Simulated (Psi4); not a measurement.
# CH2FNOSi (SMILES O=C=N[SiH2]F) at TPSS/cc-pVDZ

Aim: the vertical ionisation energy of CH2FNOSi at TPSS/cc-pVDZ, from 2 runs. 

The results are computed with Psi4 1.11.

2 further runs of the same task are left out: 2 set aside as unsound or not needed.

**1. The system as given**

CH2FNOSi has 7 atoms, charge 0, and is taken as a singlet. SMILES: `O=C=N[SiH2]F`. Geometry: relaxed at PBE0-D4/def2-TZVP. This is one conformer, not always the lowest.

Bond lengths: O1–C2 1.162 Å, C2–N3 1.195 Å, N3–Si4 1.694 Å, Si4–F5 1.591 Å, Si4–H6 1.475 Å, Si4–H7 1.475 Å. Angles: O1–C2–N3 178.4°, C2–N3–Si4 166.0°, N3–Si4–F5 109.2°, N3–Si4–H6 109.0°, N3–Si4–H7 109.0°, F5–Si4–H6 108.2°, F5–Si4–H7 108.2°, H6–Si4–H7 113.2°.

**2. The energy at TPSS/cc-pVDZ**

job.py

```python
import psi4

psi4.set_memory(2200000000)
psi4.set_num_threads(1)
psi4.set_output_file('run.log', False)

geom = psi4.geometry("""
0 1
O     -1.08432485    -5.49532357    -1.04312882
C     -0.57995695    -3.43344340    -0.48395886
N     -0.03590480    -1.33452459     0.14380816
Si     0.40081091     1.82982181     0.35696926
F     -0.79406292     3.15773235    -2.06169120
H     -0.92653272     2.77846432     2.61689274
H      3.13562256     2.36896067     0.38493721
units au
symmetry c1
no_reorient
no_com
""")

psi4.set_options({
    'basis': 'cc-pVDZ',
    'reference': 'rks',
    'puream': True,
    'e_convergence': 1e-09,
    'd_convergence': 1e-08,
    'scf_type': 'pk',
    'dft_radial_points': 99,
    'dft_spherical_points': 590,
})

result, w = psi4.energy("TPSS", molecule=geom, return_wfn=True)
psi4.oeprop(w, "LOWDIN_CHARGES", "WIBERG_LOWDIN_INDICES", "MULLIKEN_CHARGES")
print('E =', round(result, 9))
for k, v in sorted(psi4.core.scalar_variables().items()):
    print(f'{k:45s} {v:18.10f}')
```

Command:

```bash
python job.py
```

run.log:

```text
[...]
  Running in c1 symmetry.
[...]
  Nuclear repulsion =  204.922898997471236
[...]
  Multiplicity = 1
[...]
  Nalpha       = 23
  Nbeta        = 23
[...]
    Number of basis functions: 84
[...]
   @RKS iter   1:  -558.51767057674806   -1.68890e-01   9.62109e-03 ADIIS/DIIS
[...]
   @RKS iter  12:  -558.77785438941146   -2.38742e-12   3.95891e-09 DIIS
[...]
    Orbital Energies [Eh]
    ---------------------
    Doubly Occupied:
       1A    -65.772879     2A    -24.427179     3A    -18.953205
       4A    -14.135653     5A    -10.139213     6A     -5.189463
       7A     -3.567723     8A     -3.564595     9A     -3.561634
      10A     -1.123002    11A     -1.047571    12A     -0.883719
      13A     -0.592137    14A     -0.472167    15A     -0.451727
      16A     -0.431688    17A     -0.429894    18A     -0.404861
      19A     -0.400862    20A     -0.363189    21A     -0.327566
      22A     -0.282873    23A     -0.271217
[...]
  @RKS Final Energy:  -558.77785438941146
   => Energetics <=
    Nuclear Repulsion Energy =            204.9228989974712363
    One-Electron Energy =               -1177.4539333435866411
    Two-Electron Energy =                 466.9797329605727327
    DFT Exchange-Correlation Energy =     -53.2265530038688581
    Empirical Dispersion Energy =           0.0000000000000000
    VV10 Nonlocal Energy =                  0.0000000000000000
    Total Energy =                       -558.7778543894114591
[...]
 Multipole Moments:
 ------------------------------------------------------------------------------------
     Multipole            Electronic (a.u.)      Nuclear  (a.u.)        Total (a.u.)
 ------------------------------------------------------------------------------------
 L = 1.  Multiply by 2.5417464519 to convert [e a0] to [Debye]
 Dipole X            :         11.9928352          -11.7317978            0.2610374
 Dipole Y            :         15.0436861          -14.7203996            0.3232864
 Dipole Z            :         21.2150050          -20.7979478            0.4170572
 Magnitude           :                                                    0.5887201
[...]
  Mulliken Charges: (a.u.)
   Center  Symbol    Alpha    Beta     Spin     Total
       1     O     4.07076  4.07076  0.00000 -0.14151
       2     C     2.86993  2.86993  0.00000  0.26015
       3     N     3.64005  3.64005  0.00000 -0.28010
       4    SI     6.70050  6.70050  0.00000  0.59900
       5     F     4.63761  4.63761  0.00000 -0.27522
       6     H     0.54057  0.54057  0.00000 -0.08115
       7     H     0.54058  0.54058  0.00000 -0.08117
   Total alpha = 23.00000, Total beta = 23.00000, Total charge =  0.00000
  Lowdin Charges: (a.u.)
[...]
```

On the terminal:

```text
E = -558.777854389
CURRENT ENERGY                                   -558.7778543894
CURRENT REFERENCE ENERGY                         -558.7778543894
DD SOLVATION ENERGY                                 0.0000000000
DFT FUNCTIONAL TOTAL ENERGY                      -558.7778543894
DFT TOTAL ENERGY                                 -558.7778543894
DFT VV10 ENERGY                                     0.0000000000
DFT XC ENERGY                                     -53.2265530039
GRID ELECTRONS ALPHA                               22.9999993402
GRID ELECTRONS BETA                                22.9999993402
GRID ELECTRONS TOTAL                               45.9999986804
NUCLEAR REPULSION ENERGY                          204.9228989975
ONE-ELECTRON ENERGY                             -1177.4539333436
PCM POLARIZATION ENERGY                             0.0000000000
PE ENERGY                                           0.0000000000
SCF ITERATION ENERGY                             -558.7778543894
SCF ITERATIONS                                     12.0000000000
SCF TOTAL ENERGY                                 -558.7778543894
TWO-ELECTRON ENERGY                               466.9797329606
XC GRID RADIAL POINTS                              99.0000000000
XC GRID SPHERICAL POINTS                          590.0000000000
XC GRID TOTAL POINTS                           389767.0000000000
```

It took 64 s on 1 thread of Intel Xeon Platinum 8259CL at 2.50GHz (Skylake/Cascade Lake), shared host; peak memory 1.4 GiB.

**3. The doublet cation, same level**

job.inp

```
memory 2200 mb

molecule geom {
  1 2
  O     -0.573800    -2.908000    -0.552000
  C     -0.306900    -1.816900    -0.256100
  N     -0.019000    -0.706200     0.076100
  Si     0.212100     0.968300     0.188900
  F     -0.420200     1.671000    -1.091000
  H     -0.490300     1.470300     1.384800
  H      1.659300     1.253600     0.203700
  symmetry c1
}

set {
  basis                cc-pVDZ
  reference            uks
  puream               true
  e_convergence        1e-09
  d_convergence        1e-08
  scf_type             pk
  dft_radial_points    99
  dft_spherical_points 590
  maxiter              100
}

E, wfn = energy("tpss", return_wfn=True)
oeprop(wfn, "QUADRUPOLE", "DIPOLE", "MAYER_INDICES")
```

Command:

```bash
psi4 -i job.inp -o job.out -n 1
```

job.out:

```text
[...]
  Running in c1 symmetry.
[...]
  Nuclear repulsion =  204.922898825379804
[...]
  Multiplicity = 2
[...]
  Nalpha       = 23
  Nbeta        = 22
[...]
    Number of basis functions: 84
[...]
   @UKS iter   1:  -558.17157939357344    1.77201e-01   8.46177e-03 DIIS/ADIIS
[...]
   @UKS iter  16:  -558.38719528016759   -9.09495e-13   8.02403e-09 DIIS
[...]
   @S^2 Observed:                7.574382755E-01
[...]
    Orbital Energies [Eh]
    ---------------------
    Alpha Occupied:
       1A    -66.012225     2A    -24.644837     3A    -19.239624
       4A    -14.431733     5A    -10.403575     6A     -5.430169
       7A     -3.807814     8A     -3.805095     9A     -3.802922
      10A     -1.337045    11A     -1.318903    12A     -1.169088
      13A     -0.854317    14A     -0.718424    15A     -0.701917
      16A     -0.695033    17A     -0.684868    18A     -0.632810
      19A     -0.632712    20A     -0.582887    21A     -0.575748
      22A     -0.546391    23A     -0.544667
    Alpha Virtual:
      24A     -0.262527    25A     -0.256360    26A     -0.198473
[...]
  @UKS Final Energy:  -558.38719528016759
   => Energetics <=
    Nuclear Repulsion Energy =            204.9228988253798036
    One-Electron Energy =               -1166.0869743832931817
    Two-Electron Energy =                 455.6156015115948321
    DFT Exchange-Correlation Energy =     -52.8387212338490215
    Empirical Dispersion Energy =           0.0000000000000000
    VV10 Nonlocal Energy =                  0.0000000000000000
    Total Energy =                       -558.3871952801675889
[...]
 Multipole Moments:
 ------------------------------------------------------------------------------------
     Multipole            Electronic (a.u.)      Nuclear  (a.u.)        Total (a.u.)
 ------------------------------------------------------------------------------------
 L = 1.  Multiply by 2.5417464519 to convert [e a0] to [Debye]
 Dipole X            :         -1.0722546            1.6411834            0.5689288
 Dipole Y            :         -1.1171750            1.1609442            0.0437692
 Dipole Z            :         -1.7519701            2.7787097            1.0267397
 Magnitude           :                                                    1.1746447
 L = 2.  Multiply by 1.3450342976 to convert [e a0^2] to [Debye ang]
 Quadrupole XX       :        -47.6968270           27.1142010          -20.5826260
 Quadrupole XY       :        -46.4886949           48.7944377            2.3057428
[...]
```

Wall time 1.8 min (1 thread of Intel Xeon Platinum 8259CL at 2.50GHz (Skylake/Cascade Lake), shared host); peak memory 1.4 GiB.

**4. Results**

At TPSS/cc-pVDZ:

| quantity | value |
| --- | --- |
| singlet CH2FNOSi: total energy | -558.77785 Eh |
| singlet CH2FNOSi: dipole moment | 1.50 D |
| singlet CH2FNOSi: HOMO energy | -7.38 eV |
| singlet CH2FNOSi: LUMO energy | -0.71 eV |
| singlet CH2FNOSi: HOMO–LUMO gap | 6.67 eV |
| doublet cation: total energy | -558.38720 Eh |
| doublet cation: HOMO energy (highest over α and β) | -14.61 eV |
| doublet cation: LUMO energy (lowest over α and β) | -13.79 eV |
| doublet cation: ⟨S²⟩ | 0.757 |
| vertical ionisation energy (to the doublet cation) | 10.630 eV |

In words: The vertical ionisation energy comes to 10.63 eV (245 kcal/mol). −ε(HOMO) before ionisation, 7.38 eV, is 3.25 eV below this ionisation energy. Mulliken charges (singlet CH2FNOSi) run from -0.28 on N3 to +0.60 on Si4; they depend strongly on the basis.
